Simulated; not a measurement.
# CH3BClFO: geometry optimisation in Python

What geometry does CH3BClFO take? The task is a geometry optimisation, for CH3BClFO. SMILES: OBC(F)Cl.

Computed with an electronic-structure code through its Python package. Level of theory: PBE+D3(BJ)/6-31G*.

## Step 1: The structure

Bond lengths: O1–B2 1.403 Å, B2–C3 1.597 Å, C3–F4 1.297 Å, C3–Cl5 1.773 Å, O1–H6 0.974 Å, B2–H7 1.206 Å, C3–H8 1.166 Å. Angles: O1–B2–C3 120.4°, O1–B2–H7 119.1°, C3–B2–H7 120.5°, B2–O1–H6 109.5°, B2–C3–F4 111.6°, B2–C3–Cl5 110.5°, B2–C3–H8 107.3°, F4–C3–Cl5 111.6°, F4–C3–H8 108.9°, Cl5–C3–H8 106.8°.

No structure file is read: the coordinates are typed or built in the script.

## Step 2: The code

File ch3bclfo_opt.py:

```python
# -*- coding: utf-8 -*-
"""Geometry optimisation of CH3BClFO."""

import dft
import numpy as np

BASIS = "6-31G*"
FUNCTIONAL = "pbe"
VDW = "d3bj"

geometry = (
    dft.Crystal.molecule()
    .atom("O", (-0.9895, 0.7351, 1.1811))
    .atom("B", (0.1835, 0.1267, 0.7101))
    .atom("C", (0.3362, -0.2467, -0.8346))
    .atom("F", (-0.5661, -1.0984, -1.2115))
    .atom("Cl", (0.3069, 1.2185, -1.8321))
    .atom("H", (-1.6406, 0.0496, 1.4154))
    .atom("H", (1.0725, -0.1145, 1.4887))
    .atom("H", (1.3892, -0.7274, -0.9729))
)

base = geometry.calculation().basis(gaussian=BASIS).functional(FUNCTIONAL, dispersion=VDW)
symbols = [site.symbol for site in geometry.cartesian_sites]
start = np.array([site.position_ang for site in geometry.cartesian_sites], dtype=float)
def progress(event):
    if event["event"] == "relax_step":
        row = event["data"]
        print(f"step {row['step']:3d}  E = {row['lagrangian_ev']:.6f} eV  largest force component {row['allowed_force_max_ev_ang']:.4f} eV/A")


report = base.relax(force_tolerance=0.01).session().plan().execute(on_event=progress).report
end = np.array(report["positions_ang"])

for key in ("converged", "free_energy_ev", "reference_energy_ev", "n_frozen", "n_occupied", "n_virtual"):
    print(f"{key:22s} {report[key]}")

print("final positions (A) and the move of each atom")
for symbol, xyz, old in zip(symbols, end, start):
    print(f"{symbol:2s} {xyz[0]:10.5f} {xyz[1]:10.5f} {xyz[2]:10.5f}   {np.linalg.norm(xyz - old):7.4f}")
with open("ch3bclfo_opt.xyz", "w") as handle:
    handle.write(f"{len(symbols)}\nrelaxed CH3BClFO\n")
    handle.writelines(f"{s:2s} {x:11.6f} {y:11.6f} {z:11.6f}\n" for s, (x, y, z) in zip(symbols, end))
```

## Step 3: The input behind the calls

The package turns the script's settings into the engine's input:

```yaml
crystal:
  periodic: [false, false, false]
  atoms:
    - { symbol: O, position_ang: [-0.9895, 0.7351, 1.1811] }
    - { symbol: B, position_ang: [0.1835, 0.1267, 0.7101] }
    - { symbol: C, position_ang: [0.3362, -0.2467, -0.8346] }
    - { symbol: F, position_ang: [-0.5661, -1.0984, -1.2115] }
    - { symbol: Cl, position_ang: [0.3069, 1.2185, -1.8321] }
    - { symbol: H, position_ang: [-1.6406, 0.0496, 1.4154] }
    - { symbol: H, position_ang: [1.0725, -0.1145, 1.4887] }
    - { symbol: H, position_ang: [1.3892, -0.7274, -0.9729] }
basis:
  gaussian:
    orbitals: "6-31G*"
hamiltonian:
  xc: pbe
  dispersion: d3bj
relax:
  f_tol: 0.01
```

## Step 4: Launch

The run is started by

```console
$ python ch3bclfo_opt.py
```

What it wrote:

```text
step   1  E = -19035.591352 eV  largest force component 4.3437 eV/A
step   2  E = -19035.856872 eV  largest force component 1.7758 eV/A
step   3  E = -19036.105377 eV  largest force component 1.3901 eV/A
step   4  E = -19036.295606 eV  largest force component 2.3046 eV/A
step   5  E = -19036.546604 eV  largest force component 2.7940 eV/A
step   6  E = -19036.705873 eV  largest force component 1.6260 eV/A
step   7  E = -19036.739611 eV  largest force component 0.6540 eV/A
step   8  E = -19036.768421 eV  largest force component 0.3015 eV/A
step   9  E = -19036.788696 eV  largest force component 0.2213 eV/A
step  10  E = -19036.792579 eV  largest force component 0.0913 eV/A
step  11  E = -19036.793017 eV  largest force component 0.0456 eV/A
step  12  E = -19036.793126 eV  largest force component 0.0069 eV/A
converged              True
free_energy_ev         -19036.79314833689
reference_energy_ev    -19036.644967403696
n_frozen               0
n_occupied             [24, 24]
n_virtual              [61, 61]
final positions (A) and the move of each atom
O    -0.92631    0.20047    1.43259    0.5942
B     0.27408    0.19439    0.80716    0.1490
C     0.31580   -0.28889   -0.71664    0.1269
F    -0.92268   -0.82003   -1.07666    0.4720
Cl    0.61203    1.22969   -1.68414    0.3393
H    -1.60954   -0.14019    0.81034    0.6349
H     1.25131    0.56867    1.39590    0.7123
H     1.09741   -1.00120   -1.02435    0.4034
```

Run time: 35 s. Hardware: 1 thread of Arm Neoverse V2, shared host; peak memory 0.25 GiB.

It wrote ch3bclfo_opt.xyz:

```xyz
8
relaxed CH3BClFO
O    -0.926306    0.200466    1.432588
B     0.274079    0.194388    0.807163
C     0.315805   -0.288893   -0.716643
F    -0.922685   -0.820033   -1.076661
Cl    0.612032    1.229693   -1.684138
H    -1.609545   -0.140191    0.810343
H     1.251310    0.568670    1.395898
H     1.097410   -1.001199   -1.024349
```

Lines on the test bed's own set-up are left out of the output.

A comment line of the script is reworded here; the code is as run.

## Step 5: Size and end state of the run

The report of the run holds:

```csv
item,value
SCF cycles in all,121
orbitals,85
total energy (eV),-19036.79315
```

## Step 6: The relaxation, step by step

The steps of the relaxation:

```
step  E - E(step 1) (eV)  largest force component (eV/Å)
   1              0.0000                          4.3437
   2             -0.2655                          1.7758
   3             -0.5140                          1.3901
   4             -0.7043                          2.3046
   5             -0.9553                          2.7940
   6             -1.1145                          1.6260
   7             -1.1483                          0.6540
   8             -1.1771                          0.3015
   9             -1.1973                          0.2213
  10             -1.2012                          0.0913
  11             -1.2017                          0.0456
  12             -1.2018                          0.0069
```

Step 1 is the start.

Before: Bond lengths: O1–B2 1.403 Å, B2–C3 1.597 Å, C3–F4 1.297 Å, C3–Cl5 1.773 Å, O1–H6 0.974 Å, B2–H7 1.206 Å, C3–H8 1.166 Å. Angles: O1–B2–C3 120.4°, O1–B2–H7 119.1°, C3–B2–H7 120.5°, B2–O1–H6 109.5°, B2–C3–F4 111.6°, B2–C3–Cl5 110.5°, B2–C3–H8 107.3°, F4–C3–Cl5 111.6°, F4–C3–H8 108.9°, Cl5–C3–H8 106.8°.

After: Bond lengths: O1–B2 1.354 Å, B2–C3 1.599 Å, C3–F4 1.395 Å, C3–Cl5 1.825 Å, O1–H6 0.985 Å, B2–H7 1.201 Å, C3–H8 1.101 Å. Angles: O1–B2–C3 117.7°, O1–B2–H7 119.6°, C3–B2–H7 122.7°, B2–O1–H6 108.8°, B2–C3–F4 109.7°, B2–C3–Cl5 104.9°, B2–C3–H8 118.7°, F4–C3–Cl5 108.9°, F4–C3–H8 108.2°, Cl5–C3–H8 106.0°.

## Step 7: Results

```
                    quantity           value
                total energy  -19036.7931 eV
               dipole moment          1.47 D
     moves of the relaxation              11
               energy gained        1.202 eV
last largest force component     0.0069 eV/Å
```

**Reading.** After 11 moves the largest shift is 0.712 Å, of atom 7 (H). Caveats:
- The end point is the stationary point reached from this start; no frequency run checks that it is a minimum, and the basis set is modest.
- Total less reference energy is the dispersion correction.
